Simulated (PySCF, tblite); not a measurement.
# C₆H₁₄OSi: protonation, NMR shifts, electronic excitations, part 3 of 4

tblite 0.8.0 and PySCF 2.14.0. Atoms count from 0. Earlier steps stand in the parts before.

## Step 16: Single point (C₆H₁₅OSi+, C=C(C)[OH+][Si](C)(C)C): wB97X-D3(BJ)/def2-TZVP in water

Geometry: PBE0-D3(BJ)/def2-SVP.

Job settings and geometry (Å):

```
{"job": {"kind": "sp", "xc": "wB97X", "basis": "def2-TZVP", "d3": "d3bj", "grid": 2, "solvent": "water"}, "charge": 1, "multiplicity": 1}
C      2.477995     0.322536    -1.464984
C      1.690957    -0.359898    -0.645394
C      2.034383    -1.229303     0.502721
O      0.271016    -0.313333    -0.885946
Si    -1.099325     0.212156     0.303916
C     -0.341817     1.628305     1.217341
C     -1.464084    -1.320115     1.267461
C     -2.381148     0.667392    -0.951909
H      2.091992     0.937397    -2.282009
H      3.559869     0.268234    -1.338192
H      1.632600    -0.836788     1.450315
H      1.640469    -2.247119     0.358206
H      3.125008    -1.285030     0.603432
H     -0.009873     2.422489     0.531672
H      0.507911     1.328165     1.847870
H     -1.104766     2.063557     1.884407
H     -0.665537    -1.588451     1.973229
H     -2.380986    -1.149972     1.856627
H     -1.655230    -2.175696     0.602030
H     -2.064967     1.497883    -1.602373
H     -3.283247     1.009687    -0.417251
H     -2.687025    -0.189023    -1.573085
H      0.081335    -0.131071    -1.820993
```

Standard output:

```text
final grid: 170968 points
cycle   1  E = -602.5746293716  dE = -1.715e-03  |g| = 2.232e-02  |ddm| = 2.626e-01
cycle   2  E = -602.5747589037  dE = -1.295e-04  |g| = 1.479e-02  |ddm| = 6.584e-02
cycle   3  E = -602.5748069316  dE = -4.803e-05  |g| = 4.932e-03  |ddm| = 1.437e-02
cycle   4  E = -602.5748134739  dE = -6.542e-06  |g| = 1.475e-03  |ddm| = 9.328e-03
cycle   5  E = -602.5748142771  dE = -8.033e-07  |g| = 4.092e-04  |ddm| = 4.092e-03
cycle   6  E = -602.5748143245  dE = -4.733e-08  |g| = 1.566e-04  |ddm| = 6.169e-04
cycle   7  E = -602.5748143327  dE = -8.208e-09  |g| = 4.534e-05  |ddm| = 2.534e-04
converged SCF energy = -602.5748143327
```

Run time: 80 s. Hardware: 1 thread of Arm Neoverse N1, shared host; peak memory 1.9 GiB.

## Step 17: Protonation: wB97X-D3(BJ)/def2-TZVP

This step combines the energies above: geometries from PBE0-D3(BJ)/def2-SVP, zero-point and thermal terms from GFN2-xTB.

Job settings and geometry (Å):

```
{"job": {"kind": "pa", "geom": {"xc": "PBE0", "basis": "def2-SVP", "d3": "d3bj", "grid": 1}, "level": {"xc": "wB97X", "basis": "def2-TZVP", "d3": "d3bj", "solvents": ["water"]}}, "charge": 0, "multiplicity": 1}
C      2.491623     0.266073    -1.585388
C      1.631646    -0.281509    -0.717566
C      2.046841    -1.149051     0.430681
O      0.299116    -0.104505    -0.877786
Si    -0.948996     0.216637     0.214969
C     -0.434813     1.620793     1.344520
C     -1.379499    -1.317502     1.204738
C     -2.382694     0.700972    -0.877153
H      2.127170     0.881496    -2.409712
H      3.563297     0.090605    -1.489534
H      1.745572    -0.705757     1.394849
H      1.560355    -2.135602     0.362224
H      3.134629    -1.292783     0.448637
H     -0.152408     2.507979     0.756480
H      0.426319     1.345740     1.973338
H     -1.261197     1.904841     2.015788
H     -0.585570    -1.600659     1.911923
H     -2.300861    -1.147519     1.785472
H     -1.559380    -2.172073     0.533462
H     -2.131581     1.588948    -1.477299
H     -3.276239     0.933226    -0.276226
H     -2.639039    -0.114746    -1.570772
```

Output (the driver's rows laid out field by field):

```text
protonation site by site, wB97X-D3(BJ)/def2-TZVP // PBE0-D3(BJ)/def2-SVP

row 1
  formula                 C6H15OSi
  charge                  1
  multiplicity            1
  smiles                  CC(C)=[O+][Si](C)(C)C
  kept                    yes
  pieces                  1
  point_group             C1
  atom                    0
  element                 C
  electronic              979.34
  enthalpy                959.08
  free_energy             933.16
  solution                water 1127.03
  share_gas               1.0
  share_solution          water 1.0

row 2
  formula                 C6H15OSi
  charge                  1
  multiplicity            1
  smiles                  C=C(C)[OH+][Si](C)(C)C
  kept                    yes
  pieces                  1
  point_group             C1
  atom                    3
  element                 O
  electronic              868.6
  enthalpy                848.88
  free_energy             821.73
  solution                water 1028.0
  share_gas               3.008e-20
  share_solution          water 4.474e-18
```

It took 26 min on 1 thread of Arm Neoverse N1, shared host; peak memory 1.9 GiB.

Energy given off on adding a proton (kJ/mol, gas phase, 298 K for the thermal columns):

| site | product | electronic | enthalpy | free energy |
| --- | --- | --- | --- | --- |
| C0 | CC(C)=[O+][Si](C)(C)C | 979.3 | 959.1 | 933.2 |
| O3 | C=C(C)[OH+][Si](C)(C)C | 868.6 | 848.9 | 821.7 |

Free energies in a continuum (kJ/mol, same sign; the bare proton is left unsolvated, so these are no solution acidities or basicities): water: C0 1127.0, O3 1028.0.

## Step 18: NMR shifts: GIAO PBE0/pcSseg-1

The job, as its differences from that of step 17:

```diff
@@ -1,2 +1,2 @@
-{"job": {"kind": "pa", "geom": {"xc": "PBE0", "basis": "def2-SVP", "d3": "d3bj", "grid": 1}, "level": {"xc": "wB97X", "basis": "def2-TZVP", "d3": "d3bj", "solvents": ["water"]}}, "charge": 0, "multiplicity": 1}
+{"job": {"kind": "nmr", "xc": "PBE0", "basis": "pcSseg-1", "pop": false}, "charge": 0, "multiplicity": 1}
 C      2.491623     0.266073    -1.585388
```

Level: GIAO PBE0/pcSseg-1 NMR shielding, non-relativistic, gas phase.

Standard output:

```text
coarse grid: 17912 points
cycle   1  E = -601.0994426395  dE =  6.102e-01  |g| = 7.987e-01  |ddm| = 4.046e+00
cycle   2  E = -601.0214833195  dE =  7.796e-02  |g| = 1.035e+00  |ddm| = 1.505e+00
cycle   3  E = -601.2327284880  dE = -2.112e-01  |g| = 1.587e-01  |ddm| = 9.831e-01
cycle   4  E = -601.2374905090  dE = -4.762e-03  |g| = 3.043e-02  |ddm| = 1.330e-01
cycle   5  E = -601.2376233399  dE = -1.328e-04  |g| = 1.880e-02  |ddm| = 3.651e-02
cycle   6  E = -601.2377118776  dE = -8.854e-05  |g| = 2.248e-03  |ddm| = 1.648e-02
cycle   7  E = -601.2377129697  dE = -1.092e-06  |g| = 4.670e-04  |ddm| = 2.230e-03
final grid: 165592 points
cycle   8  E = -601.2951525610  dE = -4.177e-05  |g| = 1.175e-02  |ddm| = 3.519e-02
cycle   9  E = -601.2951281447  dE =  2.442e-05  |g| = 1.640e-02  |ddm| = 1.975e-02
cycle  10  E = -601.2951820485  dE = -5.390e-05  |g| = 2.203e-03  |ddm| = 1.229e-02
cycle  11  E = -601.2951830373  dE = -9.888e-07  |g| = 2.528e-04  |ddm| = 2.010e-03
cycle  12  E = -601.2951830434  dE = -6.071e-09  |g| = 1.895e-04  |ddm| = 3.540e-04
cycle  13  E = -601.2951830524  dE = -8.988e-09  |g| = 2.810e-05  |ddm| = 1.636e-04
cycle  14  E = -601.2951830525  dE = -1.737e-10  |g| = 5.853e-06  |ddm| = 2.981e-05
converged SCF energy = -601.2951830525

GIAO shielding tensors (ppm)
atom      isotropic    diamagn.    paramagn.     s11        s22        s33       span
  0 C       86.033     254.808    -168.774    -12.140    125.672    144.568    156.709
  1 C       21.938     253.024    -231.087    -93.672     56.937    102.548    196.220
  2 C      159.499     250.845     -91.346    142.776    154.143    181.577     38.801
  3 O      186.955     405.015    -218.060    109.532    183.354    267.980    158.448
  4 Si     330.536     883.359    -552.823    311.233    327.399    352.975     41.742
  5 C      185.098     258.127     -73.029    180.845    183.327    191.123     10.278
  6 C      181.580     257.944     -76.365    174.025    181.810    188.904     14.880
  7 C      183.752     256.826     -73.073    174.937    185.064    191.255     16.318
  8 H       26.755      32.106      -5.351     23.434     24.750     32.080      8.646
  9 H       27.009      30.055      -3.046     24.500     25.274     31.254      6.754
 10 H       29.586      32.944      -3.358     25.796     30.303     32.660      6.865
 11 H       29.496      31.137      -1.641     25.661     29.112     33.715      8.054
 12 H       29.497      29.369       0.127     25.209     28.149     35.133      9.924
 13 H       30.959      32.629      -1.670     27.122     28.249     37.506     10.384
 14 H       31.052      33.483      -2.431     26.565     29.668     36.923     10.357
 15 H       31.418      30.870       0.548     27.497     28.545     38.212     10.714
 16 H       31.023      33.486      -2.463     26.821     29.695     36.554      9.732
 17 H       31.373      30.781       0.593     27.303     28.727     38.091     10.788
 18 H       30.927      32.424      -1.497     27.679     28.016     37.086      9.408
 19 H       30.942      31.976      -1.034     26.677     28.548     37.600     10.922
 20 H       31.516      30.206       1.310     27.448     28.887     38.213     10.765
 21 H       30.875      31.723      -0.848     26.824     28.489     37.310     10.486
```

Run time: 71 s. Hardware: 1 thread of Arm Neoverse N1, shared host; peak memory 1.3 GiB.

Shifts follow as δ = σ(reference) − σ, with reference shieldings (ppm) from runs at the same level and on the same kind of geometry: ¹H TMS 31.27, ¹³C TMS 184.4, ²⁹Si TMS 352.0, ¹⁷O H2O 334.6. The references are single molecules in the gas phase, so shifts against H2O, NH3, PH3, H3PO4 or CFCl3 are not on the usual liquid scales and can be off by tens of ppm. Atoms listed in one row are averaged.

| atoms | environment | σ (ppm) | δ (ppm) | δ scaled to CDCl3 |
| --- | --- | --- | --- | --- |
| C1 | alkene carbon bearing oxygen | 21.9 | 162.5 | 157.3 |
| C0 | β carbon of an enol-ether or enamine type C=C | 86.0 | 98.4 | 95.0 |
| C2 | allylic methyl carbon | 159.5 | 24.9 | 23.7 |
| C5, C6, C7 | methyl carbon bonded to Si | 183.5 | 0.9 | 0.4 |
| H8 | hydrogen on a β carbon of an enol-ether or enamine type C=C | 26.75 | 4.51 | 4.49 |
| H9 | hydrogen on a β carbon of an enol-ether or enamine type C=C | 27.01 | 4.26 | 4.25 |
| H10, H11, H12 | hydrogen on an allylic methyl carbon | 29.53 | 1.74 | 1.87 |
| H13, H14, H15, H16, H17 and 4 more | hydrogen on a methyl carbon bonded to Si | 31.12 | 0.15 | 0.36 |
| O3 | oxygen bonded to C, Si | 187.0 | 147.6 | – |
| Si4 | silicon bonded to 3 C, O | 330.5 | 21.5 | – |

The scaled column applies a straight-line fit of computed shieldings to shifts measured in CDCl3 (root-mean-square error 0.21 ppm for H, 2.0 ppm for C).

## Step 19: Electronic excitations: TDDFT PBE0/def2-SVPD

The job, as its differences from that of step 18:

```diff
@@ -1,2 +1,2 @@
-{"job": {"kind": "nmr", "xc": "PBE0", "basis": "pcSseg-1", "pop": false}, "charge": 0, "multiplicity": 1}
+{"job": {"kind": "uv", "xc": "PBE0", "basis": "def2-SVPD", "nstates": 6, "ntriplets": 0}, "charge": 0, "multiplicity": 1}
 C      2.491623     0.266073    -1.585388
```

Level: TDDFT PBE0/def2-SVPD, vertical, gas phase, core orbitals frozen in the response.

Standard output:

```text
coarse grid: 17912 points
cycle   1  E = -600.8270587396  dE =  5.429e-01  |g| = 7.614e-01  |ddm| = 7.715e+00
cycle   2  E = -600.7466293889  dE =  8.043e-02  |g| = 1.001e+00  |ddm| = 2.448e+00
cycle   3  E = -600.9534245744  dE = -2.068e-01  |g| = 1.579e-01  |ddm| = 1.416e+00
cycle   4  E = -600.9583955986  dE = -4.971e-03  |g| = 3.194e-02  |ddm| = 2.431e-01
cycle   5  E = -600.9585534097  dE = -1.578e-04  |g| = 1.953e-02  |ddm| = 6.503e-02
cycle   6  E = -600.9586515949  dE = -9.819e-05  |g| = 2.036e-03  |ddm| = 3.088e-02
cycle   7  E = -600.9586525284  dE = -9.336e-07  |g| = 4.788e-04  |ddm| = 6.000e-03
final grid: 165592 points
cycle   8  E = -601.0453823729  dE = -5.312e-05  |g| = 1.095e-02  |ddm| = 2.312e-01
cycle   9  E = -601.0453616338  dE =  2.074e-05  |g| = 1.501e-02  |ddm| = 4.392e-02
cycle  10  E = -601.0454096997  dE = -4.807e-05  |g| = 2.110e-03  |ddm| = 2.063e-02
cycle  11  E = -601.0454106488  dE = -9.492e-07  |g| = 2.399e-04  |ddm| = 3.143e-03
cycle  12  E = -601.0454106539  dE = -5.035e-09  |g| = 1.966e-04  |ddm| = 8.160e-04
cycle  13  E = -601.0454106637  dE = -9.854e-09  |g| = 2.594e-05  |ddm| = 3.346e-04
cycle  14  E = -601.0454106639  dE = -1.787e-10  |g| = 5.383e-06  |ddm| = 6.891e-05
converged SCF energy = -601.0454106639

Static polarisability (au): isotropic 103.771, principal 89.933 102.170 119.209

Singlet excitations
state   eV       nm        f      main configurations
  1   5.8950    210.3   0.00029   H->L 0.93
  2   6.5439    189.5   0.27571   H->L+1 0.80
  3   6.6580    186.2   0.04617   H->L+2 0.61, H->L+3 0.19, H->L+1 0.09
  4   6.8501    181.0   0.00550   H->L+3 0.59, H->L+2 0.27
  5   7.2063    172.0   0.08030   H->L+4 0.46, H->L+5 0.20, H->L+3 0.14
  6   7.2963    169.9   0.01612   H->L+5 0.51, H->L+4 0.31, H->L+6 0.09
```

Wall time 2 min (1 thread of Arm Neoverse N1, shared host); peak memory 1.3 GiB.

The orbitals next to the gap, with their largest atomic shares:

| orbital | eV | atoms |
| --- | --- | --- |
| HOMO−3 | -9.26 | O3 26 %, C7 14 %, Si4 12 % |
| HOMO−2 | -8.61 | C5 30 %, Si4 19 %, C7 14 % |
| HOMO−1 | -8.16 | O3 32 %, C6 20 %, Si4 12 % |
| HOMO | -6.42 | C0 38 %, C1 26 %, O3 19 % |
| LUMO | 0.39 | Si4 14 %, C5 10 %, C6 9 % |
| LUMO+1 | 0.74 | C1 28 %, C0 24 %, O3 9 % |
| LUMO+2 | 1.20 | C2 17 %, C7 11 %, H12 10 % |

With each of the 6 states as a Gaussian band of 0.4 eV half-width at 1/e, the curve within the window shown has maxima at 188 nm (ε 13,000) L/(mol cm). Beyond the last state computed it falls off for lack of states. The curve at chosen wavelengths:

| nm | ε (L/mol/cm) |
| --- | --- |
| 163 | 1654 |
| 166 | 2848 |
| 169 | 4027 |
| 171 | 4709 |
| 174 | 5707 |
| 177 | 7057 |
| 180 | 9003 |
| 183 | 11213 |
| 185 | 12441 |
| 188 | 13315 |
| 191 | 12696 |
| 194 | 10791 |
| 197 | 8226 |
| 199 | 6487 |
| 202 | 4201 |
| 205 | 2496 |
| 208 | 1372 |
| 211 | 704 |
| 213 | 437 |
| 216 | 205 |
| 219 | 92 |
| 222 | 41 |
| 225 | 18 |
| 227 | 11 |
| 230 | 5 |
| 233 | 2 |

Further results of this job:

| property | computed |
| --- | --- |
| dipole moment (D) | 1.76 |
| polarisability (Å³) | 15.38 |
| HOMO–LUMO gap (eV) | 6.82 |
| −ε(HOMO) (eV) | 6.42 |

## Step 20: NMR shifts (C6H15OSi+, CC(C)=[O+][Si](C)(C)C): GIAO PBE0/pcSseg-1

Job settings and geometry (Å):

```
{"job": {"kind": "nmr", "xc": "PBE0", "basis": "pcSseg-1", "pop": false}, "charge": 1, "multiplicity": 1}
C      2.477766     0.040809    -1.769243
C      1.599746    -0.157431    -0.601320
C      2.113887    -0.831371     0.612386
O      0.420459     0.245651    -0.684048
Si    -1.075286     0.322974     0.378941
C     -0.628902     1.576130     1.670589
C     -1.328913    -1.410642     0.990523
C     -2.322090     0.892683    -0.856559
H      1.912809     0.367402    -2.649640
H      3.055302    -0.873870    -1.976030
H      1.652957    -0.441736     1.529302
H      1.841079    -1.900115     0.530294
H      3.207934    -0.777685     0.674608
H     -0.346770     2.538680     1.217440
H      0.175000     1.251832     2.347478
H     -1.521562     1.757155     2.292715
H     -0.609579    -1.715834     1.764023
H     -2.333389    -1.466641     1.442979
H     -1.309121    -2.142354     0.168007
H     -2.025601     1.847067    -1.317019
H     -3.291626     1.047512    -0.356104
H     -2.471841     0.149801    -1.654451
H      3.222806     0.812496    -1.501199
```

With the program's defaults for keys left out, this is: GIAO PBE0/pcSseg-1 NMR shielding, non-relativistic, gas phase.

Standard output:

```text
coarse grid: 18528 points
cycle   1  E = -601.4835271407  dE =  8.468e-01  |g| = 7.654e-01  |ddm| = 4.044e+00
cycle   2  E = -601.3466240625  dE =  1.369e-01  |g| = 1.159e+00  |ddm| = 1.176e+00
cycle   3  E = -601.5980834295  dE = -2.515e-01  |g| = 2.277e-01  |ddm| = 7.806e-01
cycle   4  E = -601.6087510726  dE = -1.067e-02  |g| = 3.356e-02  |ddm| = 1.896e-01
cycle   5  E = -601.6089516149  dE = -2.005e-04  |g| = 1.223e-02  |ddm| = 3.132e-02
cycle   6  E = -601.6089875774  dE = -3.596e-05  |g| = 1.924e-03  |ddm| = 1.193e-02
cycle   7  E = -601.6089883375  dE = -7.601e-07  |g| = 3.717e-04  |ddm| = 2.140e-03
final grid: 170968 points
cycle   8  E = -601.6656115660  dE = -3.271e-05  |g| = 1.323e-02  |ddm| = 3.282e-02
cycle   9  E = -601.6655621777  dE =  4.939e-05  |g| = 2.104e-02  |ddm| = 2.115e-02
cycle  10  E = -601.6656466712  dE = -8.449e-05  |g| = 3.049e-03  |ddm| = 1.395e-02
cycle  11  E = -601.6656485805  dE = -1.909e-06  |g| = 1.498e-04  |ddm| = 2.156e-03
cycle  12  E = -601.6656485842  dE = -3.680e-09  |g| = 7.013e-05  |ddm| = 2.205e-04
cycle  13  E = -601.6656485853  dE = -1.127e-09  |g| = 1.947e-05  |ddm| = 7.554e-05
cycle  14  E = -601.6656485854  dE = -9.231e-11  |g| = 3.154e-06  |ddm| = 1.949e-05
converged SCF energy = -601.6656485854

GIAO shielding tensors (ppm)
atom      isotropic    diamagn.    paramagn.     s11        s22        s33       span
  0 C      146.610     252.251    -105.642    115.157    138.509    186.163     71.007
  1 C      -66.074     256.768    -322.843   -211.867    -92.414    106.058    317.925
  2 C      151.598     256.295    -104.697    126.604    147.697    180.493     53.889
  3 O     -115.936     411.156    -527.092   -415.675   -218.902    286.767    702.442
  4 Si     267.760     885.003    -617.243    240.685    260.093    302.500     61.815
  5 C      185.556     258.550     -72.994    176.692    185.299    194.678     17.985
  6 C      184.510     259.331     -74.821    177.630    184.209    191.691     14.061
  7 C      184.445     258.094     -73.649    174.492    185.927    192.915     18.422
  8 H       28.360      29.847      -1.487     23.981     27.686     33.414      9.433
  9 H       27.965      27.178       0.787     24.892     27.106     31.898      7.005
 10 H       28.774      34.354      -5.580     24.066     29.908     32.349      8.283
 11 H       28.650      31.315      -2.665     24.482     28.651     32.817      8.335
 12 H       28.015      29.048      -1.033     24.254     27.495     32.296      8.042
 13 H       30.408      31.714      -1.305     26.276     27.535     37.414     11.137
 14 H       30.566      32.877      -2.311     25.698     28.928     37.073     11.375
 15 H       30.415      29.127       1.287     26.144     27.274     37.827     11.683
 16 H       30.569      33.521      -2.952     26.191     28.751     36.766     10.576
 17 H       30.344      29.677       0.667     25.891     27.345     37.796     11.906
 18 H       30.535      33.153      -2.618     26.953     27.519     37.135     10.182
 19 H       30.162      31.433      -1.271     25.829     27.414     37.243     11.414
 20 H       30.501      28.707       1.794     26.147     27.534     37.822     11.674
 21 H       30.218      31.813      -1.595     25.876     27.624     37.153     11.277
 22 H       28.140      27.021       1.118     25.568     26.191     32.660      7.093
```

Wall time 75 s (1 thread of Arm Neoverse N1, shared host); peak memory 1.3 GiB.

Shifts follow as δ = σ(reference) − σ, with reference shieldings (ppm) from runs at the same level and on the same kind of geometry: ¹H TMS 31.27, ¹³C TMS 184.4, ²⁹Si TMS 352.0, ¹⁷O H2O 334.6. The references are single molecules in the gas phase, so shifts against H2O, NH3, PH3, H3PO4 or CFCl3 are not on the usual liquid scales and can be off by tens of ppm. Atoms listed in one row are averaged.

| atoms | environment | σ (ppm) | δ (ppm) |
| --- | --- | --- | --- |
| C1 | carbon bonded to 2 C, O | -66.1 | 250.5 |
| C0 | carbon bonded to C, 3 H | 146.6 | 37.8 |
| C2 | carbon bonded to C, 3 H | 151.6 | 32.8 |
| C5, C6, C7 | carbon bonded to Si, 3 H | 184.8 | -0.4 |
| H8, H9, H22 | hydrogen on a carbon bonded to C | 28.16 | 3.11 |
| H10, H11, H12 | hydrogen on a carbon bonded to C | 28.48 | 2.79 |
| H13, H14, H15, H16, H17 and 4 more | hydrogen on a carbon bonded to Si | 30.41 | 0.85 |
| O3 | oxygen bonded to C, Si | -115.9 | 450.5 |
| Si4 | silicon bonded to 3 C, O | 267.8 | 84.2 |

(Continued in part 4 of 4.)
